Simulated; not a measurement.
# Ga2AsP: one candidate structure, part 2 of 2

Where does Ga2AsP go from the start given, LaInPd2 type (P6_3/mmc, No. 194)?

DFT PBE, scalar-relativistic, plane waves, PAW. The steps go on from the part before.

### 4 The relaxation (candidate A)


Input file input.yaml:

```yaml
crystal:
  lattice:
    - [3.6568247836, 0.0, 0.0]
    - [-1.8284123918, 3.1669031598, 0.0]
    - [0.0, 0.0, 12.8048565819]
  atoms:
    - { symbol: Ga, position: [0.3333333333, 0.6666666667, 0.6333942078] }
    - { symbol: Ga, position: [0.6666666667, 0.3333333333, 0.1333942078] }
    - { symbol: Ga, position: [0.3333333333, 0.6666666667, 0.8666057922] }
    - { symbol: Ga, position: [0.6666666667, 0.3333333333, 0.3666057922] }
    - { symbol: P, position: [0.3333333333, 0.6666666667, 0.25] }
    - { symbol: P, position: [0.6666666667, 0.3333333333, 0.75] }
    - { symbol: As, position: [0.0, 0.0, 0.0] }
    - { symbol: As, position: [0.0, 0.0, 0.5] }
basis:
  ecutwfc: 420
kpoints:
  mp_grid: { grid: [12, 12, 4] }
hamiltonian:
  xc: pbe
scf:
  occupations: { method: gaussian, width: 0.1 }
output:
  forces: true
  stress: true
  eigenvalues: true
relax:
  adjacent_minimum: "off"
  f_tol: 0.01
  max_steps: 80
  cell: { stress_tol: 0.05 }
```

Started as:

```console
$ dft run input.yaml --threads 1 --pin off --max-ram 2560MiB --backend cpu --events-out ev --progress --plain --runs-dir out
```

Output, shortened:

```text
Warning: RAYON_NUM_THREADS=1 ignored (pool sized by the plan → 1); use --threads N
[...]
Pseudopotentials: kind: paw
Pseudopotential: Ga, paw, valence charge 13, recommended cutoff 420 eV (normal), Ga.paw
Pseudopotential: P, paw, valence charge 5, recommended cutoff 420 eV (normal), P.paw
Pseudopotential: As, paw, valence charge 15, recommended cutoff 420 eV (normal), As.paw
Functional definition: PBE
[...]
Crystal: 8 atoms, lattice volume = 148.291 Å³
Basis set: ecut = 420 eV, 2887 PW (Γ), exchange–correlation on 50×50×180 points (8 copies of the dense FFT grid, shifted against one another)
Bands: 56, of which v1, the nominal top of the filled ones, is band 46 counted from 1 (45 counted from 0)
Symmetry: 24 space group operations
Space group: P63/mmc (ITA 194), of the structure as read, at distance tolerance 5.3e-5 Å
k-points: 57 of 576
[...]
  cell:  # Å, volume = 148.1685 Å³
    - [3.6658884411179526, 7.096411876000281e-34, 4.4352574225001756e-35]
    - [-1.8329442205589763, 3.1747525174478817, -1.2573673111979268e-35]
    - [1.5530641624805316e-34, 3.882660406201329e-35, 12.73112473850815]
  atoms:
    - { symbol: Ga, position: [0.33333333333333326, 0.6666666666666665, 0.6335876506811634] }
    - { symbol: Ga, position: [0.6666666666666666, 0.33333333333333326, 0.13358765068116343] }
    - { symbol: Ga, position: [0.33333333333333326, 0.6666666666666665, 0.8664123493188365] }
    - { symbol: Ga, position: [0.6666666666666666, 0.33333333333333326, 0.36641234931883654] }
    - { symbol: P, position: [0.33333333333333326, 0.6666666666666665, 0.24999999999999994] }
    - { symbol: P, position: [0.6666666666666666, 0.33333333333333326, 0.7499999999999999] }
    - { symbol: As, position: [-7.368087226011113e-35, -1.979632116314915e-36, -2.673235367925211e-36] }
    - { symbol: As, position: [-2.4233654855698547e-34, -1.3461498390941429e-36, 0.4999999999999999] }
```

It took 1.8 min on 1 thread of Intel Xeon Platinum 8259CL at 2.50GHz (Skylake/Cascade Lake), shared host; peak memory 0.72 GiB.

Relaxation path:

```
step  energy from step 1 (eV/cell)  largest force component (eV/Å)  pressure (GPa)  volume (Å³)
   1                        0.0000                          0.0607           -0.13       148.29
   2                       -0.0005                          0.0663           -0.04       148.36
   3                       -0.0026                          0.0000           -0.01       148.17
   4                       -0.0026                          0.0000           -0.01       148.17
```

Step 1 is the start. Step 4 repeats the geometry before it on a plane-wave basis chosen anew for that cell, so its energy need not be comparable with the rows above.

|  | before | after | change |
| --- | --- | --- | --- |
| a (Å) | 3.657 | 3.666 | +0.2 % |
| b (Å) | 3.657 | 3.666 | +0.2 % |
| c (Å) | 12.805 | 12.731 | -0.6 % |
| volume (Å³/atom) | 18.54 | 18.52 | -0.1 % |
| shortest distance (Å) | 2.586 | 2.584 | -0.1 % |
| space group (0.01 Å) | P6_3/mmc | P6_3/mmc | same |

The run keeps the 24 symmetry operations of the start, so it could not have lowered the symmetry.

### 5 A run with other settings

Input file input.yaml:

```yaml
crystal:
  lattice:
    - [3.6658884411, 0.0, 0.0]
    - [-1.8329442206, 3.1747525174, 0.0]
    - [0.0, 0.0, 12.7311247385]
  atoms:
    - { symbol: Ga, position: [0.3333333333, 0.6666666667, 0.6335876507], spin: 1.0 }
    - { symbol: Ga, position: [0.6666666667, 0.3333333333, 0.1335876507], spin: -4.0 }
    - { symbol: Ga, position: [0.3333333333, 0.6666666667, 0.8664123493], spin: -2.0 }
    - { symbol: Ga, position: [0.6666666667, 0.3333333333, 0.3664123493], spin: -2.0 }
    - { symbol: P, position: [0.3333333333, 0.6666666667, 0.25], spin: 0.5 }
    - { symbol: P, position: [0.6666666667, 0.3333333333, 0.75], spin: -4.0 }
    - { symbol: As, position: [0.0, 0.0, 0.0], spin: -0.5 }
    - { symbol: As, position: [0.0, 0.0, 0.5], spin: -2.0 }
basis:
  ecutwfc: 420
kpoints:
  mp_grid: { grid: [12, 12, 4] }
hamiltonian:
  xc: pbe
scf:
  occupations: { method: gaussian, width: 0.1 }
  n_extra_bands: 2
output:
  forces: true
  eigenvalues: true
  stress: true
magnetization:
  spin_polarized: true
```

Started as:

```console
$ dft run input.yaml --threads 1 --pin off --max-ram 2560MiB --backend cpu --events-out ev --progress --plain --runs-dir out
```

Output:

```text
Error: inconsistent input (scf.n_extra_bands): n_bands = 48 cannot host the net starting moment |Σ_I m_I| = 13.0000 μB: with N_el = 92 the majority spin channel must hold (N_el + |M|)/2 = 52.5000 electrons at no more than one per band — at least 53 bands (48 bands cap the reachable moment at 2·n_bands − N_el = 4.0000 μB); raise scf.n_extra_bands until at least 53 bands are solved (omitted, it auto-derives to 65) or lower the seeds (crystal.atoms[].spin / magnetization.per_species / magnetization.initial_magnetization)
```

Wall time 0.15 s (1 thread of Intel Xeon Platinum 8259CL at 2.50GHz (Skylake/Cascade Lake), shared host); peak memory 0.1 GiB.

### 6 Why it ended so

Nothing was computed: the input was turned down at the start. Its message: «inconsistent input (scf.n_extra_bands): n_bands = 48 cannot host the net starting moment |Σ_I m_I| = 13.0000 μB: with N_el = 92 the majority spin channel must hold (N_el + |M|)/2 = 52.5000 electrons at no more than one per band ...»

In the input, scf.n_extra_bands is 2. Too few bands are solved: occupations with a smearing or a moment need empty bands above the filled ones.

Fix: delete scf.n_extra_bands (the default then holds).

### 7 Results

This closing draws on all 2 parts.

Formation energies count from the elements, computed with the same settings in runs not shown here.

Rows marked E are candidates relaxed earlier by the same steps.

```
candidate                                      start  space group at the end  atoms  volume (Å³/atom)  energy above the lowest (meV/atom)  gap on the mesh (eV)  formation energy (eV/atom)
       E1  layered alpha-NaFeO2 type (R-3m, No. 166)                    R-3m      4             18.37                                 0.0                  0.00                      -0.029
        A           LaInPd2 type (P6_3/mmc, No. 194)                P6_3/mmc      8             18.52                                27.0                  0.00                      -0.002
```

The lowest is E1, in R-3m; A follows 27 meV/atom higher. The ranking holds among these candidates alone. With -0.03 eV/atom the lowest lies under the elements, which doesn't yet make it stable against other compounds of them.
